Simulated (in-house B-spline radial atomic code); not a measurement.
# Cs⁹⁺: excited configurations in jj coupling

Aim: the energies of several excited configurations of Cs⁹⁺ above a reference configuration, each from its own self-consistent run.

Method: Dirac-Hartree-Fock, average of configuration, Fermi nucleus, basis-set limit. Code: in-house B-spline radial atomic code version 1.

## Step 1: What is computed

| Quantity | Value |
| --- | --- |
| element | caesium (Z = 55) |
| charge | +9 |
| electrons | 46 |
| configuration | 1s2 2s2 2p6 3s2 3p6 3d10 4s2 4p6 4d10 |
| Hamiltonian | Dirac-Coulomb |
| nucleus | Fermi, rms radius 4.804 fm |

The run's settings:

```ini
Z = 55
electrons = 46.0
configuration = 1s2 2s2 2p6 3s2 3p6 3d10 4s2 4p6 4d10
hamiltonian = dirac
method = hf
spin_polarised = False
nucleus = fermi
rms_radius = 4.8041
mass_number = 133
atomic_mass = 132.905451958
speed_of_light = 137.035999084
```

The reference is known from an earlier run: -7766.904502 hartree in all. Up to eight levels, counted from the top:

| orbital | occupation | energy (eV) | <r> (bohr) |
| --- | --- | --- | --- |
| 3p3/2 | 4 | -1153.24 | 0.2991 |
| 3d3/2 | 4 | -892.86 | 0.2703 |
| 3d5/2 | 6 | -878.31 | 0.2739 |
| 4s1/2 | 2 | -377.37 | 0.6930 |
| 4p1/2 | 2 | -321.24 | 0.7170 |
| 4p3/2 | 4 | -306.76 | 0.7410 |
| 4d3/2 | 4 | -212.88 | 0.8073 |
| 4d5/2 | 6 | -210.39 | 0.8164 |

## Step 2: Run with 1s2 2s2 2p6 3s2 3p6 3d-4 3d+5 4s2 4p6 4d10 7d+1

In configurations, a minus sign after the shell means j = l − 1/2 and a plus sign j = l + 1/2; the count of electrons follows.

The settings differ from step 1 so:

```diff
@@ -2,3 +2,3 @@
 electrons = 46.0
-configuration = 1s2 2s2 2p6 3s2 3p6 3d10 4s2 4p6 4d10
+configuration = 1s2 2s2 2p6 3s2 3p6 3d-4 3d+5 4s2 4p6 4d10 7d+1
 hamiltonian = dirac
```

From the run's result record (rounded, not every field):

```text
status: converged
scf [iteration, energy, orbital gradient]:
  - [1, -7700.35587002, 1.6]
  - [2, -7731.29105199, 0.77]
  - [3, -7736.03056483, 0.251]
  - [4, -7736.53666088, 0.0797]
  - [5, -7736.58734572, 0.0271]
  - [6, -7736.59515301, 0.00158]
  - [7, -7736.59517933, 4.2e-05]
  - [8, -7736.59517936, 2.64e-06]
  - [9, -7736.59517936, 3.31e-07]
energy [hartree]: {"total": -7736.59517936, "kinetic": 8242.10087667, "nuclear": -18536.6952978, "coulomb": 2739.33775852, "exact_exchange": -181.338516729}
breit [hartree]: {"gaunt": 6.837419, "retardation": -0.7073044, "frequency_dependence": -0.07127449}
qed [hartree]: {"self_energy": 4.68783, "uehling": -0.6601459, "wichmann_kroll": 0.01612818}
recoil [hartree]: 0.02143847
total_with_corrections [hartree]: -7726.471088
orbitals [hartree, bohr; first row names the columns]:
  - ["name", "occ", "eps", "<r>"]
  - ["1s1/2", 2.0, -1337.2197, 0.026104]
  - ["2s1/2", 2.0, -219.59289, 0.11149]
  - ["2p1/2", 2.0, -206.52905, 0.094093]
  - ["2p3/2", 4.0, -193.45007, 0.09989]
  - ["3s1/2", 2.0, -52.284962, 0.29556]
  - ["3p1/2", 2.0, -46.859293, 0.28567]
  - ["3p3/2", 4.0, -44.138708, 0.29707]
  - ["3d3/2", 4.0, -34.847762, 0.26725]
  - ["3d5/2", 5.0, -34.27007, 0.27355]
  - ["4s1/2", 2.0, -14.885864, 0.6806]
  - ["4p1/2", 2.0, -12.803874, 0.70114]
  - ["4p3/2", 4.0, -12.234751, 0.7244]
  - ["4d3/2", 4.0, -8.7401299, 0.77757]
  - ["4d5/2", 6.0, -8.6270293, 0.78486]
  - ["7d5/2", 1.0, -1.486409, 4.7946]
sum_r [bohr^k]: {"-1": 337.0358, "1": 23.92549, "2": 38.98039}
energy_minus_base [hartree]: 30.3093225
energy_minus_base_with_corrections [hartree]: 30.2974107
```

Run time: 0.86 s. Hardware: 1 thread, shared host.

energy_minus_base is the energy less that of the reference run.

## Step 3: Configuration 1s2 2s2 2p6 3s2 3p6 3d10 4s2 4p6 4d-4 4d+5 4f-1

The settings differ from step 2 so:

```diff
@@ -2,3 +2,3 @@
 electrons = 46.0
-configuration = 1s2 2s2 2p6 3s2 3p6 3d-4 3d+5 4s2 4p6 4d10 7d+1
+configuration = 1s2 2s2 2p6 3s2 3p6 3d10 4s2 4p6 4d-4 4d+5 4f-1
 hamiltonian = dirac
```

Main fields:

```text
status: converged
scf [iteration, energy, orbital gradient]:
  - [1, -7734.08577454, 1.5]
  - [2, -7758.34535164, 0.575]
  - [3, -7763.00601496, 0.167]
  - [4, -7763.46314356, 0.0529]
  - [5, -7763.50210728, 0.02]
  - [6, -7763.50994815, 0.00215]
  - [7, -7763.50999852, 0.000168]
  - [8, -7763.50999878, 9.05e-06]
  - [9, -7763.50999878, 4.34e-07]
energy [hartree]: {"total": -7763.50999878, "kinetic": 8267.94622599, "nuclear": -18656.5998423, "coulomb": 2809.79623271, "exact_exchange": -184.652615198}
breit [hartree]: {"gaunt": 6.851062, "retardation": -0.7087899, "frequency_dependence": -0.07114391}
qed [hartree]: {"self_energy": 4.685257, "uehling": -0.6598027, "wichmann_kroll": 0.01611977}
recoil [hartree]: 0.02142124
total_with_corrections [hartree]: -7753.37587604
orbitals [hartree, bohr; first row names the columns]:
  - ["name", "occ", "eps", "<r>"]
  - ["1s1/2", 2.0, -1334.9891, 0.026103]
  - ["2s1/2", 2.0, -217.34275, 0.11154]
  - ["2p1/2", 2.0, -204.23271, 0.094115]
  - ["2p3/2", 4.0, -191.22328, 0.099955]
  - ["3s1/2", 2.0, -50.611618, 0.29711]
  - ["3p1/2", 2.0, -45.106835, 0.28758]
  - ["3p3/2", 4.0, -42.53707, 0.29894]
  - ["3d3/2", 4.0, -32.998698, 0.27015]
  - ["3d5/2", 6.0, -32.431216, 0.27407]
  - ["4s1/2", 2.0, -13.945443, 0.69162]
  - ["4p1/2", 2.0, -11.922799, 0.71541]
  - ["4p3/2", 4.0, -11.308717, 0.73917]
  - ["4d3/2", 4.0, -7.9610628, 0.80378]
  - ["4d5/2", 5.0, -7.8104296, 0.81223]
  - ["4f5/2", 1.0, -4.3091893, 1.0247]
sum_r [bohr^k]: {"-1": 339.2159, "1": 20.02515, "2": 14.52484}
energy_minus_base [hartree]: 3.39450303
energy_minus_base_with_corrections [hartree]: 3.39262266
```

It took 0.85 s on 1 thread, shared host.

## Step 4: Run with 1s2 2s2 2p6 3s2 3p6 3d-3 3d+6 4s2 4p6 4d10 7f-1

The settings differ from step 3 so:

```diff
@@ -2,3 +2,3 @@
 electrons = 46.0
-configuration = 1s2 2s2 2p6 3s2 3p6 3d10 4s2 4p6 4d-4 4d+5 4f-1
+configuration = 1s2 2s2 2p6 3s2 3p6 3d-3 3d+6 4s2 4p6 4d10 7f-1
 hamiltonian = dirac
```

Main fields:

```text
status: converged
scf [iteration, energy, orbital gradient]:
  - [1, -7699.38040128, 1.6]
  - [2, -7730.72003265, 0.753]
  - [3, -7735.23461035, 0.247]
  - [4, -7735.72451076, 0.0805]
  - [5, -7735.77700208, 0.0259]
  - [6, -7735.78405565, 0.00158]
  - [7, -7735.78407903, 3.58e-05]
  - [8, -7735.78407905, 2.82e-06]
  - [9, -7735.78407905, 4.01e-07]
energy [hartree]: {"total": -7735.78407905, "kinetic": 8240.23771105, "nuclear": -18532.1368466, "coulomb": 2737.40037297, "exact_exchange": -181.28531647}
breit [hartree]: {"gaunt": 6.823374, "retardation": -0.7072051, "frequency_dependence": -0.0715231}
qed [hartree]: {"self_energy": 4.689401, "uehling": -0.6601575, "wichmann_kroll": 0.01612846}
recoil [hartree]: 0.02144069
total_with_corrections [hartree]: -7725.67262086
orbitals [hartree, bohr; first row names the columns]:
  - ["name", "occ", "eps", "<r>"]
  - ["1s1/2", 2.0, -1337.3039, 0.026104]
  - ["2s1/2", 2.0, -219.66289, 0.11149]
  - ["2p1/2", 2.0, -206.47749, 0.094029]
  - ["2p3/2", 4.0, -193.59141, 0.099916]
  - ["3s1/2", 2.0, -52.321901, 0.29552]
  - ["3p1/2", 2.0, -46.682545, 0.28587]
  - ["3p3/2", 4.0, -44.277362, 0.29688]
  - ["3d3/2", 3.0, -34.843518, 0.26994]
  - ["3d5/2", 6.0, -34.340524, 0.27071]
  - ["4s1/2", 2.0, -14.913283, 0.6806]
  - ["4p1/2", 2.0, -12.818092, 0.7016]
  - ["4p3/2", 4.0, -12.268652, 0.72415]
  - ["4d3/2", 4.0, -8.7432349, 0.7772]
  - ["4d5/2", 6.0, -8.6685112, 0.78602]
  - ["7f5/2", 1.0, -1.2013218, 5.6417]
sum_r [bohr^k]: {"-1": 336.9529, "1": 24.77489, "2": 49.30506}
energy_minus_base [hartree]: 31.1204228
energy_minus_base_with_corrections [hartree]: 31.0958778
```

Wall time 0.94 s (1 thread, shared host).

## Step 5: 1s2 2s2 2p6 3s2 3p6 3d10 4s2 4p6 4d-3 4d+6 5f+1

The settings differ from step 4 so:

```diff
@@ -2,3 +2,3 @@
 electrons = 46.0
-configuration = 1s2 2s2 2p6 3s2 3p6 3d-3 3d+6 4s2 4p6 4d10 7f-1
+configuration = 1s2 2s2 2p6 3s2 3p6 3d10 4s2 4p6 4d-3 4d+6 5f+1
 hamiltonian = dirac
```

Main fields:

```text
status: converged
scf [iteration, energy, orbital gradient]:
  - [1, -7732.42626549, 1.51]
  - [2, -7757.73159529, 0.503]
  - [3, -7761.24137524, 0.167]
  - [4, -7761.60308639, 0.0607]
  - [5, -7761.64270719, 0.0192]
  - [6, -7761.64761442, 0.00139]
  - [7, -7761.64763157, 4.15e-05]
  - [8, -7761.6476316, 2.7e-06]
  - [9, -7761.6476316, 1.19e-07]
energy [hartree]: {"total": -7761.6476316, "kinetic": 8265.98818747, "nuclear": -18633.3832011, "coulomb": 2790.04908451, "exact_exchange": -184.301702464}
breit [hartree]: {"gaunt": 6.850024, "retardation": -0.709025, "frequency_dependence": -0.0712096}
qed [hartree]: {"self_energy": 4.685749, "uehling": -0.6598228, "wichmann_kroll": 0.01612026}
recoil [hartree]: 0.02143206
total_with_corrections [hartree]: -7751.51436325
orbitals [hartree, bohr; first row names the columns]:
  - ["name", "occ", "eps", "<r>"]
  - ["1s1/2", 2.0, -1335.4146, 0.026103]
  - ["2s1/2", 2.0, -217.78253, 0.11154]
  - ["2p1/2", 2.0, -204.65007, 0.094112]
  - ["2p3/2", 4.0, -191.67199, 0.099962]
  - ["3s1/2", 2.0, -51.07668, 0.29711]
  - ["3p1/2", 2.0, -45.557997, 0.28752]
  - ["3p3/2", 4.0, -43.007401, 0.29898]
  - ["3d3/2", 4.0, -33.42023, 0.27051]
  - ["3d5/2", 6.0, -32.916735, 0.27368]
  - ["4s1/2", 2.0, -14.370907, 0.68905]
  - ["4p1/2", 2.0, -12.227262, 0.71176]
  - ["4p3/2", 4.0, -11.774594, 0.735]
  - ["4d3/2", 3.0, -8.300244, 0.79497]
  - ["4d5/2", 6.0, -8.2229466, 0.80342]
  - ["5f7/2", 1.0, -2.5045311, 2.3829]
sum_r [bohr^k]: {"-1": 338.7938, "1": 21.28266, "2": 19.57015}
energy_minus_base [hartree]: 5.25687021
energy_minus_base_with_corrections [hartree]: 5.25413545
```

It took 0.89 s on 1 thread, shared host.

(Continued in part 2 of 2.)
